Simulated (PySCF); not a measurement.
# C₄H₁₀SSi₂: runs on many settings

Aim: see how C₄H₁₀SSi₂ (`CC(=S)C1[SiH2]C[SiH2]1`) answers to the choice of functional, basis, grid and SCF options, and what happens with inputs that are wrong on purpose.

Computed with PySCF 2.14.0, with density-fitted response routines of our own, on a single molecule, in the gas phase or a continuum. Atoms are numbered from 0 throughout.

## Step 1: The molecule as given

17 atoms, charge 0, multiplicity 1; geometry from: GFN2-xTB.

Bonds of the start (Å): C0–C1 1.49, C1–S2 1.64, C1–C3 1.45, C3–Si4 1.95, Si4–C5 1.91, C5–Si6 1.91, Si6–C3 1.95, C0–H7 1.09, C0–H8 1.09, C0–H9 1.09, C3–H10 1.09, Si4–H11 1.46, Si4–H12 1.46, C5–H13 1.09, C5–H14 1.09, Si6–H15 1.47, Si6–H16 1.46.

## Step 2: Spin-spin couplings: KT2/pcseg-1

Job settings and geometry (Å):

```
{"job": {"kind": "j", "xc": "KT2", "basis": "pcseg-1"}, "charge": 0, "multiplicity": 1}
C     -2.617129    -0.414804     0.503742
C     -1.130688    -0.568484     0.535496
S     -0.450550    -1.820415     1.352253
C     -0.318349     0.395159    -0.175151
Si     0.902622    -0.433272    -1.452632
C      2.365348     0.136356    -0.361667
Si     1.199571     1.054824     0.847417
H     -3.101999    -1.200207     1.078339
H     -2.902192     0.555354     0.913788
H     -2.971728    -0.455222    -0.527398
H     -0.940266     1.177643    -0.612867
H      0.696813    -1.868882    -1.586498
H      0.794642     0.254569    -2.741391
H      2.902677    -0.687519     0.098926
H      3.105662     0.756711    -0.858524
H      1.256774     2.515307     0.741647
H      1.201794     0.614912     2.234610
```

Level: KT2/pcseg-1 indirect spin-spin coupling, non-relativistic, gas phase.

The run is started by

```bash
> OMP_NUM_THREADS=1 python probes_run.py task.json out
```

One launch serves the whole session: the jobs run in the order shown.

Output:

```text
coarse grid: 15416 points
cycle   1  E = -1146.3595327105  dE =  5.690e-01  |g| = 5.697e-01  |ddm| = 4.343e+00
cycle   2  E = -1146.1715011126  dE =  1.880e-01  |g| = 9.468e-01  |ddm| = 2.184e+00
cycle   3  E = -1146.4416060536  dE = -2.701e-01  |g| = 2.268e-01  |ddm| = 1.652e+00
cycle   4  E = -1146.4565077712  dE = -1.490e-02  |g| = 7.897e-02  |ddm| = 4.399e-01
cycle   5  E = -1146.4583087384  dE = -1.801e-03  |g| = 2.427e-02  |ddm| = 1.479e-01
cycle   6  E = -1146.4584697960  dE = -1.611e-04  |g| = 5.322e-03  |ddm| = 3.757e-02
cycle   7  E = -1146.4584793351  dE = -9.539e-06  |g| = 1.358e-03  |ddm| = 1.154e-02
final grid: 134152 points
cycle   8  E = -1146.5355529202  dE =  6.626e-05  |g| = 2.412e-02  |ddm| = 5.921e-02
cycle   9  E = -1146.5343734446  dE =  1.179e-03  |g| = 6.561e-02  |ddm| = 1.245e-01
cycle  10  E = -1146.5357025848  dE = -1.329e-03  |g| = 8.696e-03  |ddm| = 1.041e-01
cycle  11  E = -1146.5357261627  dE = -2.358e-05  |g| = 8.784e-04  |ddm| = 1.261e-02
cycle  12  E = -1146.5357264069  dE = -2.442e-07  |g| = 2.240e-04  |ddm| = 1.691e-03
cycle  13  E = -1146.5357264218  dE = -1.483e-08  |g| = 4.367e-05  |ddm| = 4.045e-04
cycle  14  E = -1146.5357264223  dE = -5.552e-10  |g| = 1.777e-05  |ddm| = 9.813e-05
converged SCF energy = -1146.5357264223

Indirect spin-spin couplings (Hz)
  i      j    bonds     total        FC       PSO       DSO        SD
  0 C    1 C    1     39.390    41.121    -1.995     0.264         -
  0 C    2 S    2      0.718     1.983    -1.259    -0.006         -
  0 C    3 C    2      5.582     5.839    -0.288     0.030         -
  0 C    4 Si   3     -0.797    -0.845     0.011     0.020     0.017
  0 C    5 C    4      1.023     1.025     0.055    -0.058         -
  0 C    6 Si   3     -0.971    -1.009     0.003     0.025     0.010
  0 C    7 H    1    141.711   140.406     0.572     0.733         -
  0 C    8 H    1    129.956   128.390     0.824     0.742         -
  0 C    9 H    1    129.733   128.159     0.829     0.745         -
  0 C   10 H    3      3.320     3.180    -0.098     0.238         -
  0 C   11 H    4     -0.293    -0.281     0.048    -0.060         -
  0 C   12 H    4     -0.183    -0.123     0.072    -0.132         -
  0 C   14 H    5      0.313     0.419     0.157    -0.263         -
  0 C   15 H    4     -0.244    -0.179     0.083    -0.148         -
  0 C   16 H    4     -0.367    -0.332     0.064    -0.099         -
  1 C    2 S    1    -21.736    -7.703   -14.084     0.050         -
  1 C    3 C    1     40.076    43.485    -3.746     0.337         -
  1 C    4 Si   2      5.772     5.346     0.356    -0.044     0.114
  1 C    5 C    3      0.923     0.926     0.011    -0.014         -
  1 C    6 Si   2      5.346     4.920     0.359    -0.041     0.108
  1 C    7 H    2     -3.514    -3.122    -0.429     0.037         -
  1 C    8 H    2     -5.094    -5.112    -0.052     0.069         -
  1 C    9 H    2     -5.238    -5.272    -0.042     0.075         -
  1 C   10 H    2     -4.299    -3.591    -0.838     0.130         -
  1 C   11 H    3      3.801     3.624    -0.060     0.236         -
  1 C   12 H    3      1.530     1.643     0.083    -0.196         -
  1 C   13 H    4      0.520     0.664    -0.050    -0.094         -
  1 C   14 H    4     -1.129    -0.960     0.131    -0.300         -
  1 C   15 H    3      1.723     1.847     0.078    -0.202         -
  1 C   16 H    3      3.693     3.580    -0.092     0.204         -
  2 S    3 C    2     -0.654     1.009    -1.665     0.003         -
  2 S    4 Si   3     -2.787    -2.626    -0.326    -0.004     0.169
  2 S    6 Si   3     -2.919    -2.729    -0.450    -0.005     0.265
  2 S    7 H    3      0.232     0.845    -0.641     0.028         -
  2 S    8 H    3      1.922     2.352    -0.339    -0.090         -
  2 S    9 H    3      1.922     2.347    -0.337    -0.088         -
  2 S   10 H    3      1.304     2.238    -0.813    -0.121         -
  2 S   12 H    4      0.849     0.877     0.066    -0.094         -
  2 S   15 H    4      0.966     0.998     0.061    -0.093         -
  3 C    4 Si   1    -33.781   -31.989    -0.232    -0.139    -1.422
  3 C    5 C    2      6.462     6.398     0.009     0.055         -
  3 C    6 Si   1    -36.840   -35.089    -0.179    -0.139    -1.434
  3 C    7 H    3      5.511     5.622     0.233    -0.343         -
  3 C    8 H    3      0.803     0.722    -0.047     0.129         -
  3 C    9 H    3      0.798     0.710    -0.043     0.131         -
  3 C   10 H    1    130.330   128.181     0.903     1.245         -
  3 C   11 H    2     -0.353    -0.348     0.079    -0.084         -
  3 C   12 H    2      3.048     3.089    -0.018    -0.023         -
  3 C   13 H    3      2.598     2.741     0.033    -0.176         -
  3 C   14 H    3      3.396     3.560     0.069    -0.233         -
  3 C   15 H    2      3.604     3.651    -0.023    -0.024         -
  3 C   16 H    2     -0.584    -0.579     0.087    -0.093         -
  4 Si   5 C    1    -41.290   -40.144     0.336    -0.107    -1.375
  4 Si   6 Si   2    -13.344   -13.894     0.398     0.016     0.136
  4 Si   8 H    4      0.969     0.964    -0.072     0.148    -0.071
  4 Si   9 H    4      2.476     2.442     0.045    -0.025     0.014
  4 Si  10 H    2      3.693     3.718     0.107     0.020    -0.152
  4 Si  11 H    1   -228.242  -228.290     1.088    -0.325    -0.714
  4 Si  12 H    1   -189.638  -189.814     1.103    -0.294    -0.633
  4 Si  13 H    2      6.120     6.247     0.051     0.065    -0.243
  4 Si  14 H    2      4.038     4.161     0.035     0.097    -0.255
  4 Si  15 H    3      0.175    -0.129     0.080     0.177     0.047
  4 Si  16 H    3     -1.669    -2.052     0.092     0.238     0.052
  5 C    6 Si   1    -41.088   -39.754     0.180    -0.107    -1.406
  5 C    8 H    5     -0.168    -0.073     0.117    -0.212         -
  5 C    9 H    5     -0.159    -0.062     0.108    -0.204         -
  5 C   10 H    3      3.597     3.733     0.116    -0.252         -
  5 C   11 H    2      1.624     1.735     0.106    -0.218         -
  5 C   12 H    2      2.698     2.820     0.088    -0.210         -
  5 C   13 H    1    132.110   130.084     1.130     0.897         -
  5 C   14 H    1    128.809   126.745     1.195     0.869         -
  5 C   15 H    2      2.578     2.688     0.091    -0.200         -
  5 C   16 H    2      1.386     1.489     0.115    -0.218         -
  6 Si   7 H    4     -0.461    -0.550    -0.091     0.170     0.010
  6 Si   8 H    4      2.371     2.340     0.020     0.007     0.004
  6 Si   9 H    4      0.823     0.837    -0.079     0.155    -0.090
  6 Si  10 H    2      2.901     2.910     0.109     0.027    -0.144
  6 Si  11 H    3     -1.706    -2.089     0.098     0.235     0.050
  6 Si  12 H    3      0.053    -0.258     0.084     0.179     0.047
  6 Si  13 H    2      6.034     6.199     0.019     0.065    -0.249
  6 Si  14 H    2      4.135     4.275     0.016     0.095    -0.251
  6 Si  15 H    1   -187.252  -187.424     1.095    -0.296    -0.627
  6 Si  16 H    1   -231.179  -231.194     1.067    -0.329    -0.723
  7 H    8 H    2    -12.032   -11.700     2.099    -2.431         -
  7 H    9 H    2    -12.231   -11.904     2.098    -2.425         -
  7 H   10 H    4      0.757     1.084     1.070    -1.397         -
  7 H   12 H    5     -0.370     0.042     0.506    -0.919         -
  7 H   13 H    6     -0.175     0.237     0.431    -0.843         -
  7 H   14 H    6     -0.511    -0.029     0.593    -1.075         -
  7 H   15 H    5     -0.341     0.085     0.506    -0.931         -
  7 H   16 H    5     -0.233    -0.051     0.314    -0.496         -
  8 H    9 H    2    -17.648   -17.413     2.077    -2.312         -
  8 H   10 H    4      0.174    -0.510    -0.738     1.422         -
  8 H   12 H    5     -0.400    -0.151     0.365    -0.613         -
  8 H   13 H    6     -0.407     0.011     0.494    -0.913         -
  8 H   14 H    6     -0.446    -0.044     0.478    -0.879         -
  8 H   15 H    5     -0.580    -0.551    -0.022    -0.007         -
  8 H   16 H    5      0.758     0.731     0.010     0.017         -
  9 H   11 H    5      0.742     0.599    -0.110     0.253         -
  9 H   12 H    5     -0.545    -0.555    -0.088     0.099         -
  9 H   13 H    6     -0.403     0.004     0.463    -0.871         -
  9 H   14 H    6     -0.435    -0.031     0.465    -0.869         -
  9 H   15 H    5     -0.357    -0.074     0.391    -0.674         -
 10 H   11 H    3      0.417     1.279     0.664    -1.526         -
 10 H   12 H    3      3.342     2.971    -0.197     0.568         -
 10 H   13 H    4     -2.339    -1.507     0.968    -1.800         -
 10 H   14 H    4      1.547     1.999     0.561    -1.013         -
 10 H   15 H    3      2.991     2.635    -0.184     0.541         -
 10 H   16 H    3      0.588     1.464     0.671    -1.547         -
 11 H   12 H    2     10.596    12.171     0.436    -2.010         -
 11 H   13 H    3      4.536     4.407    -0.032     0.161         -
 11 H   14 H    3      1.341     2.334     0.712    -1.705         -
 11 H   15 H    4     -1.057     0.107     0.535    -1.700         -
 11 H   16 H    4      1.449     2.063     0.335    -0.950         -
 12 H   13 H    3      3.152     4.268     0.797    -1.913         -
 12 H   14 H    3      3.981     3.923     0.037     0.021         -
 12 H   15 H    4      0.724     0.987     0.139    -0.402         -
 12 H   16 H    4     -1.071     0.095     0.535    -1.700         -
 13 H   14 H    2    -15.710   -15.930     2.171    -1.951         -
 13 H   15 H    3      3.242     4.343     0.802    -1.903         -
 13 H   16 H    3      4.504     4.376    -0.024     0.151         -
 14 H   15 H    3      4.159     4.080     0.030     0.049         -
 14 H   16 H    3      1.103     2.084     0.707    -1.689         -
 15 H   16 H    2     10.694    12.256     0.436    -1.998         -
```

It took 29 s on 1 thread of Arm Neoverse V2, shared host; peak memory 0.57 GiB.

This basis has no tight s functions, so the Fermi-contact terms are rough.

Couplings of 1 Hz or more over one to four bonds, nine at most for each number, with means over like pairs (isotopes 13C, 1H, 33S, 29Si):

| pair | bonds | J (Hz) | Fermi contact (Hz) | dihedral (°) |
| --- | --- | --- | --- | --- |
| Si4–H11 | 1 | -229.7 | -229.7 | – |
| Si4–H12 | 1 | -188.4 | -188.6 | – |
| C0–H7 | 1 | 133.8 | 132.3 | – |
| C5–H13 | 1 | 132.1 | 130.1 | – |
| C3–H10 | 1 | 130.3 | 128.2 | – |
| C5–H14 | 1 | 128.8 | 126.7 | – |
| Si4–C5 | 1 | -41.2 | -39.9 | – |
| C1–C3 | 1 | 40.1 | 43.5 | – |
| C0–C1 | 1 | 39.4 | 41.1 | – |
| H13–H14 | 2 | -15.7 | -15.9 | – |
| H7–H8 | 2 | -14.0 | -13.7 | – |
| Si4–Si6 | 2 | -13.3 | -13.9 | – |
| H11–H12 | 2 | 10.6 | 12.2 | – |
| C3–C5 | 2 | 6.5 | 6.4 | – |
| Si4–H13 | 2 | 6.1 | 6.2 | – |
| C0–C3 | 2 | 5.6 | 5.8 | – |
| C1–Si4 | 2 | 5.6 | 5.1 | – |
| C1–H7 | 2 | -4.6 | -4.5 | – |
| H11–H13 | 3 | 4.5 | 4.4 | -2 |
| H12–H14 | 3 | 4.1 | 4.0 | -12 |
| C1–H11 | 3 | 3.7 | 3.6 | 6 |
| C5–H10 | 3 | 3.6 | 3.7 | – |
| C3–H14 | 3 | 3.4 | 3.6 | – |
| C0–H10 | 3 | 3.3 | 3.2 | 3 |
| H12–H13 | 3 | 3.2 | 4.3 | -136 |
| H10–H12 | 3 | 3.2 | 2.8 | 4 |
| S2–Si4 | 3 | -2.9 | -2.7 | 54 |
| H10–H13 | 4 | -2.3 | -1.5 | – |
| H10–H14 | 4 | 1.5 | 2.0 | – |
| H11–H16 | 4 | 1.4 | 2.1 | – |
| C1–H14 | 4 | -1.1 | -1.0 | – |
| H11–H15 | 4 | -1.1 | 0.1 | – |
| Si4–H8 | 4 | 1.0 | 1.0 | – |
| C0–C5 | 4 | 1.0 | 1.0 | – |

The spin-dipole term was solved for some atoms only; pairs without it lack that part.

The response was solved for the nuclei of C, H, Si alone, so couplings that need other nuclei can be missing.

Quadrupole couplings from the field gradients of the same density:

| atom | isotope | eQq/h (MHz) | η |
| --- | --- | --- | --- |
| S2 | 33S | 35.6 | 0.13 |

(Continued in part 2 of 3.)
